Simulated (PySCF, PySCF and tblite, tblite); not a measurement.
# C₇H₁₀: conformers and averaged spectra, part 2 of 4

PySCF and tblite. Atoms count from 0.

## (7) Shieldings, conformer 3: B3LYP/pcSseg-1 in chloroform

The job: settings as JSON, then the geometry in Å.

```
{"job": {"xc": "B3LYP", "basis": "pcSseg-1", "solvent": "chloroform", "kind": "nmr", "pop": false}, "charge": 0, "multiplicity": 1}
C      1.560447     0.195596     2.953851
C      1.841657    -0.018887     1.810782
C      2.194036    -0.278982     0.430122
C      1.011111    -0.426316    -0.486444
C     -0.256781    -0.319256    -0.130757
C     -1.414352    -0.455975    -1.067548
C     -2.230987     0.835028    -1.120988
H      1.315599     0.383733     3.956250
H      2.825854     0.541143     0.067385
H      2.795605    -1.195013     0.386744
H      1.273380    -0.640767    -1.515502
H     -0.510035    -0.101014     0.898507
H     -1.056522    -0.706981    -2.068347
H     -2.059028    -1.270406    -0.723809
H     -1.614126     1.656659    -1.478443
H     -3.080661     0.722118    -1.790532
H     -2.602194     1.091348    -0.131181
```

What it wrote:

```text
coarse grid: 13808 points
cycle   1  E = -272.5285081160  dE =  7.325e-01  |g| = 5.012e-01  |ddm| = 3.832e+00
cycle   2  E = -272.5239826057  dE =  4.526e-03  |g| = 5.201e-01  |ddm| = 1.019e+00
cycle   3  E = -272.5956557239  dE = -7.167e-02  |g| = 7.714e-02  |ddm| = 5.059e-01
cycle   4  E = -272.5967394247  dE = -1.084e-03  |g| = 4.217e-02  |ddm| = 8.866e-02
cycle   5  E = -272.5971603150  dE = -4.209e-04  |g| = 1.178e-02  |ddm| = 3.469e-02
cycle   6  E = -272.5971882649  dE = -2.795e-05  |g| = 4.872e-03  |ddm| = 1.129e-02
cycle   7  E = -272.5971937288  dE = -5.464e-06  |g| = 1.247e-03  |ddm| = 3.614e-03
final grid: 132176 points
cycle   8  E = -272.6572589277  dE = -4.114e-05  |g| = 6.386e-03  |ddm| = 3.780e-02
cycle   9  E = -272.6572553974  dE =  3.530e-06  |g| = 7.441e-03  |ddm| = 1.081e-02
cycle  10  E = -272.6572690818  dE = -1.368e-05  |g| = 1.141e-03  |ddm| = 5.796e-03
cycle  11  E = -272.6572693874  dE = -3.055e-07  |g| = 2.845e-04  |ddm| = 9.132e-04
cycle  12  E = -272.6572694045  dE = -1.712e-08  |g| = 1.091e-04  |ddm| = 2.568e-04
cycle  13  E = -272.6572694072  dE = -2.698e-09  |g| = 3.283e-05  |ddm| = 1.017e-04
cycle  14  E = -272.6572694074  dE = -2.633e-10  |g| = 8.308e-06  |ddm| = 3.169e-05
converged SCF energy = -272.6572694074

GIAO shielding tensors (ppm)
atom      isotropic    diamagn.    paramagn.     s11        s22        s33       span
  0 C      105.475     257.592    -152.117     29.208     38.062    249.155    219.947
  1 C       95.760     262.719    -166.959     -3.784     -2.429    293.494    297.278
  2 C      157.465     251.833     -94.368    145.888    153.304    173.203     27.315
  3 C       51.875     257.478    -205.603    -56.174     71.788    140.011    196.185
  4 C       38.618     258.299    -219.681    -76.734     44.708    147.880    224.615
  5 C      148.803     246.949     -98.146    137.774    144.230    164.405     26.631
  6 C      164.059     246.060     -82.002    152.447    158.433    181.296     28.850
  7 H       30.037      34.671      -4.634     24.743     25.356     40.012     15.269
  8 H       28.558      27.074       1.485     23.601     27.743     34.331     10.729
  9 H       28.576      25.739       2.837     23.418     27.814     34.494     11.076
 10 H       26.169      33.943      -7.774     24.108     25.229     29.169      5.061
 11 H       25.467      36.304     -10.837     21.627     23.683     31.089      9.462
 12 H       29.688      31.652      -1.964     25.634     29.699     33.730      8.096
 13 H       29.474      30.348      -0.874     25.459     28.307     34.657      9.198
 14 H       30.970      30.664       0.306     27.413     29.541     35.956      8.543
 15 H       30.529      27.687       2.842     26.404     27.737     37.446     11.042
 16 H       30.632      30.604       0.028     26.889     29.215     35.793      8.904
```

It took 15 s on 1 thread of Arm Neoverse V2, shared host; peak memory 0.94 GiB.

In short: HOMO -6.89 eV, LUMO 0.42 eV; dipole 0.79 D.

## (8) Shieldings, conformer 4: B3LYP/pcSseg-1 in chloroform

The job: settings as JSON, then the geometry in Å.

```
{"job": {"xc": "B3LYP", "basis": "pcSseg-1", "solvent": "chloroform", "kind": "nmr", "pop": false}, "charge": 0, "multiplicity": 1}
C      3.446122     1.166191    -0.456807
C      2.746072     0.249616    -0.138697
C      1.863799    -0.833758     0.253686
C      0.463347    -0.323437     0.444608
C     -0.574467    -0.752369    -0.251949
C     -1.995195    -0.293974    -0.123896
C     -2.237846     0.768542     0.939365
H      4.072761     1.957872    -0.740413
H      1.885863    -1.612824    -0.513475
H      2.234003    -1.259742     1.193344
H      0.360478     0.446455     1.195214
H     -0.427388    -1.520822    -1.003148
H     -2.316664     0.088942    -1.098348
H     -2.617698    -1.169538     0.089563
H     -3.291819     1.036537     0.962949
H     -1.956867     0.399213     1.922836
H     -1.661499     1.665126     0.724499
```

What it wrote:

```text
coarse grid: 13808 points
cycle   1  E = -272.5281257519  dE =  7.332e-01  |g| = 5.021e-01  |ddm| = 3.783e+00
cycle   2  E = -272.5253190937  dE =  2.807e-03  |g| = 5.159e-01  |ddm| = 1.027e+00
cycle   3  E = -272.5957647544  dE = -7.045e-02  |g| = 6.157e-02  |ddm| = 4.987e-01
cycle   4  E = -272.5962429305  dE = -4.782e-04  |g| = 4.360e-02  |ddm| = 7.416e-02
cycle   5  E = -272.5966874428  dE = -4.445e-04  |g| = 1.244e-02  |ddm| = 3.543e-02
cycle   6  E = -272.5967236629  dE = -3.622e-05  |g| = 2.478e-03  |ddm| = 1.084e-02
cycle   7  E = -272.5967250809  dE = -1.418e-06  |g| = 8.140e-04  |ddm| = 2.448e-03
final grid: 132176 points
cycle   8  E = -272.6567881939  dE = -4.565e-05  |g| = 6.689e-03  |ddm| = 3.810e-02
cycle   9  E = -272.6567848489  dE =  3.345e-06  |g| = 7.645e-03  |ddm| = 1.189e-02
cycle  10  E = -272.6567997384  dE = -1.489e-05  |g| = 8.545e-04  |ddm| = 6.313e-03
cycle  11  E = -272.6567998961  dE = -1.577e-07  |g| = 3.080e-04  |ddm| = 8.107e-04
cycle  12  E = -272.6567999158  dE = -1.970e-08  |g| = 1.295e-04  |ddm| = 2.965e-04
cycle  13  E = -272.6567999197  dE = -3.857e-09  |g| = 4.176e-05  |ddm| = 1.099e-04
cycle  14  E = -272.6567999201  dE = -4.023e-10  |g| = 1.009e-05  |ddm| = 3.406e-05
converged SCF energy = -272.6567999201

GIAO shielding tensors (ppm)
atom      isotropic    diamagn.    paramagn.     s11        s22        s33       span
  0 C      109.368     256.211    -146.843     36.014     41.705    250.384    214.370
  1 C       93.664     263.750    -170.086     -9.890     -5.105    295.986    305.876
  2 C      155.277     248.317     -93.040    141.876    153.577    170.379     28.503
  3 C       51.981     258.957    -206.976    -57.115     61.972    151.087    208.201
  4 C       38.387     257.094    -218.707    -69.966     49.115    136.010    205.976
  5 C      151.969     247.805     -95.836    140.857    151.446    163.604     22.747
  6 C      169.607     247.293     -77.686    163.749    166.611    178.460     14.711
  7 H       30.203      34.231      -4.028     25.074     25.245     40.289     15.215
  8 H       28.818      28.842      -0.023     24.628     28.731     33.096      8.467
  9 H       28.553      26.212       2.341     23.984     27.745     33.930      9.946
 10 H       26.285      35.765      -9.481     22.882     24.450     31.523      8.641
 11 H       25.693      34.040      -8.346     23.628     24.081     29.371      5.743
 12 H       29.534      30.481      -0.947     25.051     28.486     35.063     10.012
 13 H       29.569      29.169       0.399     24.863     28.555     35.289     10.426
 14 H       30.593      27.400       3.193     26.203     28.312     37.265     11.062
 15 H       30.731      30.775      -0.043     27.019     29.134     36.042      9.023
 16 H       30.647      31.993      -1.345     26.770     29.328     35.844      9.074
```

Wall time 15 s (1 thread of Arm Neoverse V2, shared host); peak memory 0.98 GiB.

This run: HOMO -6.96 eV, LUMO 0.30 eV; dipole 1.18 D.

## (9) Shieldings, conformer 5: B3LYP/pcSseg-1 in chloroform

The job: settings as JSON, then the geometry in Å.

```
{"job": {"xc": "B3LYP", "basis": "pcSseg-1", "solvent": "chloroform", "kind": "nmr", "pop": false}, "charge": 0, "multiplicity": 1}
C      3.538943    -0.132627    -0.428002
C      2.590993    -0.649842     0.087375
C      1.450218    -1.283445     0.715801
C      0.130358    -0.633431     0.399416
C     -0.029811     0.423658    -0.376890
C     -1.323745     1.098861    -0.715810
C     -2.564633     0.481024    -0.084698
H      4.371411     0.319460    -0.878219
H      1.414674    -2.333764     0.401268
H      1.599433    -1.275960     1.802551
H     -0.713285    -1.114552     0.874101
H      0.841685     0.876625    -0.833971
H     -1.248328     2.148438    -0.412455
H     -1.432126     1.095548    -1.805568
H     -2.684298    -0.552012    -0.402809
H     -2.498240     0.508088     1.000471
H     -3.450248     1.035961    -0.386646
```

What it wrote:

```text
coarse grid: 13808 points
cycle   1  E = -272.5276352446  dE =  7.364e-01  |g| = 5.026e-01  |ddm| = 3.888e+00
cycle   2  E = -272.5238246809  dE =  3.811e-03  |g| = 5.193e-01  |ddm| = 1.027e+00
cycle   3  E = -272.5955871858  dE = -7.176e-02  |g| = 5.988e-02  |ddm| = 5.051e-01
cycle   4  E = -272.5961148585  dE = -5.277e-04  |g| = 3.879e-02  |ddm| = 7.279e-02
cycle   5  E = -272.5964668972  dE = -3.520e-04  |g| = 1.213e-02  |ddm| = 3.362e-02
cycle   6  E = -272.5964992952  dE = -3.240e-05  |g| = 3.827e-03  |ddm| = 1.109e-02
cycle   7  E = -272.5965025001  dE = -3.205e-06  |g| = 1.355e-03  |ddm| = 3.187e-03
final grid: 132176 points
cycle   8  E = -272.6566855847  dE = -4.480e-05  |g| = 6.764e-03  |ddm| = 4.392e-02
cycle   9  E = -272.6566804555  dE =  5.129e-06  |g| = 8.214e-03  |ddm| = 1.179e-02
cycle  10  E = -272.6566969786  dE = -1.652e-05  |g| = 1.231e-03  |ddm| = 6.418e-03
cycle  11  E = -272.6566973362  dE = -3.576e-07  |g| = 2.930e-04  |ddm| = 1.019e-03
cycle  12  E = -272.6566973520  dE = -1.578e-08  |g| = 1.486e-04  |ddm| = 2.895e-04
cycle  13  E = -272.6566973571  dE = -5.056e-09  |g| = 4.402e-05  |ddm| = 1.299e-04
cycle  14  E = -272.6566973575  dE = -4.758e-10  |g| = 8.577e-06  |ddm| = 3.959e-05
converged SCF energy = -272.6566973575

GIAO shielding tensors (ppm)
atom      isotropic    diamagn.    paramagn.     s11        s22        s33       span
  0 C      105.247     257.251    -152.003     28.640     38.172    248.931    220.291
  1 C       95.715     261.977    -166.262     -3.718     -2.798    293.661    297.379
  2 C      157.140     250.756     -93.616    145.713    152.478    173.230     27.518
  3 C       55.257     258.443    -203.186    -53.789     61.802    157.757    211.546
  4 C       40.062     257.647    -217.586    -71.452     40.657    150.980    222.432
  5 C      152.232     247.817     -95.586    140.499    152.361    163.836     23.337
  6 C      169.409     246.762     -77.353    163.425    166.103    178.699     15.274
  7 H       30.027      34.530      -4.503     24.727     25.303     40.051     15.324
  8 H       28.522      26.409       2.113     23.267     28.029     34.270     11.003
  9 H       28.522      26.623       1.899     23.267     28.029     34.269     11.002
 10 H       26.378      35.334      -8.957     23.438     24.767     30.928      7.489
 11 H       25.199      35.524     -10.324     22.294     22.498     30.807      8.513
 12 H       29.482      30.390      -0.908     24.650     28.799     34.997     10.347
 13 H       29.483      30.253      -0.771     24.653     28.797     34.998     10.345
 14 H       30.696      30.830      -0.134     26.862     29.184     36.042      9.180
 15 H       30.696      30.946      -0.249     26.864     29.183     36.042      9.179
 16 H       30.551      27.170       3.381     26.074     28.310     37.268     11.194
```

It took 15 s on 1 thread of Arm Neoverse V2, shared host; peak memory 0.94 GiB.

This run: HOMO -6.87 eV, LUMO 0.54 eV; dipole 0.83 D.

## (10) Couplings, conformer 1: B3LYP/6-31G*+pcJ-1

The job: settings as JSON, then the geometry in Å.

```
{"job": {"xc": "B3LYP", "basis": {"default": "6-31G*", "H": "pcJ-1"}, "nuclei": ["H", "F", "P", "Si", "B"], "kind": "j"}, "charge": 0, "multiplicity": 1}
C      2.193877     2.978446    -0.113424
C      2.175536     1.789709     0.020682
C      2.116213     0.346526     0.163916
C      0.796147    -0.173453    -0.329032
C     -0.072095    -0.830709     0.419432
C     -1.396483    -1.336057    -0.057173
C     -2.540685    -0.680596     0.715857
H      2.225538     4.021374    -0.220537
H      2.930761    -0.094027    -0.422404
H      2.261733     0.082330     1.215032
H      0.577783     0.034869    -1.368557
H      0.147788    -1.025566     1.462254
H     -1.509177    -1.132642    -1.123715
H     -1.442846    -2.419389     0.089096
H     -3.500084    -1.063891     0.376087
H     -2.445852    -0.881745     1.780784
H     -2.525153     0.396851     0.567814
```

What it wrote:

```text
coarse grid: 13808 points
cycle   1  E = -272.6648754050  dE =  7.487e-01  |g| = 5.148e-01  |ddm| = 3.727e+00
cycle   2  E = -272.6650523878  dE = -1.770e-04  |g| = 5.181e-01  |ddm| = 1.057e+00
cycle   3  E = -272.7377192498  dE = -7.267e-02  |g| = 9.149e-02  |ddm| = 5.594e-01
cycle   4  E = -272.7391663094  dE = -1.447e-03  |g| = 5.520e-02  |ddm| = 1.245e-01
cycle   5  E = -272.7399000210  dE = -7.337e-04  |g| = 1.499e-02  |ddm| = 5.360e-02
cycle   6  E = -272.7399510882  dE = -5.107e-05  |g| = 5.150e-03  |ddm| = 1.586e-02
cycle   7  E = -272.7399576017  dE = -6.514e-06  |g| = 1.303e-03  |ddm| = 5.079e-03
final grid: 132176 points
cycle   8  E = -272.6851757288  dE = -4.080e-05  |g| = 7.042e-03  |ddm| = 3.007e-02
cycle   9  E = -272.6851717472  dE =  3.982e-06  |g| = 8.065e-03  |ddm| = 1.359e-02
cycle  10  E = -272.6851888347  dE = -1.709e-05  |g| = 1.217e-03  |ddm| = 7.643e-03
cycle  11  E = -272.6851891795  dE = -3.447e-07  |g| = 3.679e-04  |ddm| = 1.256e-03
cycle  12  E = -272.6851892076  dE = -2.818e-08  |g| = 1.736e-04  |ddm| = 4.448e-04
cycle  13  E = -272.6851892145  dE = -6.875e-09  |g| = 5.976e-05  |ddm| = 1.726e-04
cycle  14  E = -272.6851892154  dE = -9.289e-10  |g| = 7.251e-06  |ddm| = 5.516e-05
converged SCF energy = -272.6851892154

Indirect spin-spin couplings (Hz)
  i      j    bonds     total        FC       PSO       DSO        SD
  7 H    8 H    4     -4.468    -3.908     1.048    -1.608         -
  7 H    9 H    4     -4.345    -3.780     1.020    -1.585         -
  7 H   10 H    5     -0.216     0.111     0.424    -0.752         -
  7 H   11 H    6     -0.302    -0.006     0.461    -0.756         -
  7 H   12 H    7     -0.176    -0.010     0.251    -0.417         -
  7 H   13 H    7     -0.229     0.019     0.466    -0.714         -
  7 H   14 H    8     -0.181    -0.017     0.313    -0.477         -
  8 H    9 H    2    -17.130   -16.810     1.986    -2.306         -
  8 H   10 H    3      4.366     4.397     0.492    -0.522         -
  8 H   11 H    4     -2.884    -2.555     0.747    -1.076         -
  8 H   13 H    5      3.678     3.896     0.494    -0.712         -
  8 H   15 H    6     -0.326    -0.097     0.550    -0.779         -
  8 H   16 H    6     -0.351    -0.128     0.529    -0.752         -
  9 H   10 H    3     10.763    11.677     1.922    -2.836         -
  9 H   12 H    5     -0.383    -0.047     0.731    -1.068         -
  9 H   14 H    6     -0.184     0.045     0.568    -0.797         -
 10 H   11 H    3     13.845    15.385     1.644    -3.184         -
 10 H   13 H    4     -2.822    -2.449     0.735    -1.108         -
 10 H   14 H    5     -0.550    -0.315     0.565    -0.799         -
 10 H   15 H    5     -0.285     0.071     0.778    -1.134         -
 11 H   12 H    3     10.440    11.434     1.866    -2.859         -
 11 H   13 H    3      4.293     4.366     0.434    -0.507         -
 11 H   14 H    4     -0.567    -0.118     1.094    -1.543         -
 11 H   15 H    4      0.162    -0.237    -0.767     1.166         -
 11 H   16 H    4     -0.348    -0.194     0.426    -0.580         -
 12 H   13 H    2    -13.209   -12.843     1.916    -2.283         -
 12 H   14 H    3      3.328     3.466     0.404    -0.543         -
 12 H   15 H    3     14.469    15.396     1.965    -2.892         -
 12 H   16 H    3      4.321     4.431     0.391    -0.500         -
 13 H   14 H    3      4.282     4.405     0.427    -0.551         -
 13 H   15 H    3      3.850     3.960     0.470    -0.581         -
 13 H   16 H    3     14.916    15.835     1.997    -2.915         -
 14 H   15 H    2    -13.825   -13.273     2.238    -2.790         -
 14 H   16 H    2    -13.483   -12.915     2.220    -2.788         -
 15 H   16 H    2    -13.588   -13.064     2.152    -2.675         -
```

Run time: 21 s. Hardware: 1 thread of Arm Neoverse V2, shared host; peak memory 0.92 GiB.

Key values: HOMO -6.70 eV, LUMO 0.51 eV; dipole 0.75 D.

## (11) Couplings, conformer 2: B3LYP/6-31G*+pcJ-1

The job: settings as JSON, then the geometry in Å.

```
{"job": {"xc": "B3LYP", "basis": {"default": "6-31G*", "H": "pcJ-1"}, "nuclei": ["H", "F", "P", "Si", "B"], "kind": "j"}, "charge": 0, "multiplicity": 1}
C      3.976044     0.399078    -0.186031
C      2.987161    -0.272631    -0.139721
C      1.764396    -1.053416    -0.099893
C      0.584816    -0.190410    -0.445756
C     -0.435123     0.036209     0.363240
C     -1.615489     0.890588     0.026424
C     -2.909470     0.076881     0.045133
H      4.851434     0.975810    -0.218330
H      1.850775    -1.870881    -0.824838
H      1.642770    -1.484103     0.897868
H      0.623841     0.273050    -1.423275
H     -0.465923    -0.427914     1.341769
H     -1.692725     1.697651     0.761066
H     -1.477688     1.341443    -0.958166
H     -3.761286     0.709739    -0.192901
H     -2.860484    -0.726848    -0.686346
H     -3.070046    -0.362216     1.027477
```

What it wrote:

```text
coarse grid: 13808 points
cycle   1  E = -272.6635913765  dE =  7.476e-01  |g| = 5.143e-01  |ddm| = 3.726e+00
cycle   2  E = -272.6642515044  dE = -6.601e-04  |g| = 5.157e-01  |ddm| = 1.055e+00
cycle   3  E = -272.7363585079  dE = -7.211e-02  |g| = 9.220e-02  |ddm| = 5.503e-01
cycle   4  E = -272.7378392917  dE = -1.481e-03  |g| = 5.518e-02  |ddm| = 1.256e-01
cycle   5  E = -272.7385716096  dE = -7.323e-04  |g| = 1.484e-02  |ddm| = 5.252e-02
cycle   6  E = -272.7386225128  dE = -5.090e-05  |g| = 4.967e-03  |ddm| = 1.528e-02
cycle   7  E = -272.7386284873  dE = -5.975e-06  |g| = 1.379e-03  |ddm| = 4.904e-03
final grid: 132176 points
cycle   8  E = -272.6851987460  dE = -4.055e-05  |g| = 6.945e-03  |ddm| = 2.644e-02
cycle   9  E = -272.6851950467  dE =  3.699e-06  |g| = 7.963e-03  |ddm| = 1.298e-02
cycle  10  E = -272.6852116230  dE = -1.658e-05  |g| = 9.205e-04  |ddm| = 7.069e-03
cycle  11  E = -272.6852118200  dE = -1.970e-07  |g| = 2.885e-04  |ddm| = 9.740e-04
cycle  12  E = -272.6852118397  dE = -1.967e-08  |g| = 9.335e-05  |ddm| = 3.313e-04
cycle  13  E = -272.6852118420  dE = -2.322e-09  |g| = 2.094e-05  |ddm| = 1.049e-04
cycle  14  E = -272.6852118420  dE = -6.298e-11  |g| = 1.397e-05  |ddm| = 2.807e-05
converged SCF energy = -272.6852118420

Indirect spin-spin couplings (Hz)
  i      j    bonds     total        FC       PSO       DSO        SD
  7 H    8 H    4     -4.485    -3.924     1.049    -1.610         -
  7 H    9 H    4     -4.343    -3.777     1.024    -1.589         -
  7 H   10 H    5     -0.217     0.110     0.422    -0.749         -
  7 H   11 H    6     -0.300    -0.005     0.463    -0.757         -
  7 H   12 H    7     -0.238    -0.081     0.234    -0.391         -
  7 H   13 H    7     -0.164    -0.010     0.226    -0.380         -
  7 H   14 H    8     -0.162     0.005     0.331    -0.498         -
  7 H   15 H    8     -0.169    -0.000     0.310    -0.480         -
  7 H   16 H    8     -0.172    -0.000     0.316    -0.488         -
  8 H    9 H    2    -17.105   -16.785     1.984    -2.304         -
  8 H   10 H    3      4.266     4.299     0.496    -0.528         -
  8 H   11 H    4     -2.869    -2.543     0.738    -1.064         -
  8 H   12 H    5      2.671     3.026     0.810    -1.165         -
  8 H   14 H    6      0.468     0.684     0.523    -0.740         -
  8 H   16 H    6     -0.212    -0.071     0.334    -0.475         -
  9 H   10 H    3     10.770    11.684     1.922    -2.836         -
  9 H   13 H    5     -0.384    -0.047     0.732    -1.069         -
  9 H   14 H    6     -0.165     0.058     0.562    -0.785         -
 10 H   11 H    3     13.849    15.389     1.644    -3.184         -
 10 H   12 H    4     -2.859    -2.494     0.717    -1.082         -
 10 H   14 H    5     -0.533    -0.300     0.564    -0.797         -
 10 H   16 H    5     -0.289     0.069     0.784    -1.142         -
 11 H   12 H    3      4.288     4.361     0.436    -0.510         -
 11 H   13 H    3     10.462    11.456     1.865    -2.859         -
 11 H   14 H    4     -0.579    -0.129     1.099    -1.549         -
 11 H   15 H    4     -0.344    -0.193     0.418    -0.569         -
 11 H   16 H    4      0.155    -0.238    -0.755     1.148         -
 12 H   13 H    2    -13.332   -12.968     1.908    -2.272         -
 12 H   14 H    3      4.171     4.299     0.436    -0.564         -
 12 H   15 H    3     14.969    15.889     2.000    -2.919         -
 12 H   16 H    3      3.985     4.089     0.459    -0.563         -
 13 H   14 H    3      3.447     3.581     0.395    -0.529         -
 13 H   15 H    3      4.176     4.296     0.412    -0.533         -
 13 H   16 H    3     14.501    15.429     1.966    -2.895         -
 14 H   15 H    2    -13.519   -12.952     2.225    -2.791         -
 14 H   16 H    2    -13.880   -13.327     2.240    -2.793         -
 15 H   16 H    2    -13.487   -12.960     2.164    -2.692         -
```

Run time: 21 s. Hardware: 1 thread of Arm Neoverse V2, shared host; peak memory 0.92 GiB.

This run: HOMO -6.70 eV, LUMO 0.50 eV; dipole 0.72 D.

(Continued in part 3 of 4.)
